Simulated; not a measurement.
This script for the interaction energy of a dimer with the counterpoise correction of H2SSi, SMILES [SiH]S with the Python package of the program (0.2.0) holds a mistake.

The script, `dimer_h2ssi.py`:
```python
'''Binding of a H2SSi dimer at a trial geometry.'''

import dft as az

BASIS = 'cc-pVDZX'
FUNCTIONAL = 'pbe0'

FIRST = [
    ('Si', (-0.1223, -0.9984, 0.243)),
    ('S', (0.1084, 1.1074, -0.2831)),
    ('H', (0.9582, -1.3952, 1.0264)),
    ('H', (-0.9444, 1.2862, -0.9862)),
]
SECOND = [
    ('Si', (-0.8169, 3.7662, 3.7125)),
    ('S', (0.2197, 2.8797, 2.0084)),
    ('H', (-0.5189, 3.0357, 4.8598)),
    ('H', (-0.1671, 3.6595, 1.072)),
]

def energy(atoms, ghosts=()):
    molecule = az.Crystal.molecule()
    for symbol, xyz in atoms:
        molecule = molecule.atom(symbol, xyz)
    calc = (
        molecule.calculation()
        .basis(gaussian=BASIS)
        .functional(FUNCTIONAL)
    )
    deck = calc.input()
    if ghosts:
        deck = deck.set(az.key.basis.gaussian.ghost_atoms, [{'symbol': s, 'position_ang': list(xyz)} for s, xyz in ghosts])
    return az.Session.from_dict(deck).plan().execute().report['free_energy_ev']

# ghost atoms carry the functions of the partner
both = energy(FIRST + SECOND)
alone = energy(FIRST) + energy(SECOND)
ghosted = energy(FIRST, SECOND) + energy(SECOND, FIRST)
print(f'dimer {both:.6f} eV')
print(f'interaction, uncorrected   {(both - alone):8.3f} eV')
print(f'interaction, counterpoise  {(both - ghosted):8.3f} eV')
print(f'basis-set superposition    {(alone - ghosted):8.3f} eV')
```

```console
$ python dimer_h2ssi.py
Traceback (most recent call last):
  File "dimer_h2ssi.py", line 36, in <module>
    both = energy(FIRST + SECOND)
  File "dimer_h2ssi.py", line 33, in energy
    return az.Session.from_dict(deck).plan().execute().report['free_energy_ev']
           ~~~~~~~~~~~~~~~~~~~~^^^^^^
dft.GaussianBasisError: pseudopotentials/gaussian/cc-pvdzx.bse can't be read: No such file or directory (os error 2)
$ echo $?
1
```

Why does it end like this?

The fault: the library has no basis set of that name. The correction:

```diff
--- before
+++ after
@@ -4,3 +4,3 @@
 
-BASIS = 'cc-pVDZX'
+BASIS = 'cc-pVDZ'
 FUNCTIONAL = 'pbe0'
```

The mended script runs so:

`python dimer_h2ssi.py` gives:
```text
dimer -37474.185471 eV
interaction, uncorrected      0.309 eV
interaction, counterpoise     0.342 eV
basis-set superposition       0.033 eV
```

Caveats:
- Total energies depend on the basis set; only differences at equal settings carry meaning.
- The dimer is a generated trial pose of unrelaxed monomers, not a minimum, so the figure is no binding energy, and the basis set is small.
- This level lacks the dispersion part of the attraction (electrostatics and induction are there), which can decide the sign where the interaction is weak.
- Finished in 9.7 s on 1 thread of Arm Neoverse V1, with other jobs on the host, peak memory 0.25 GiB.
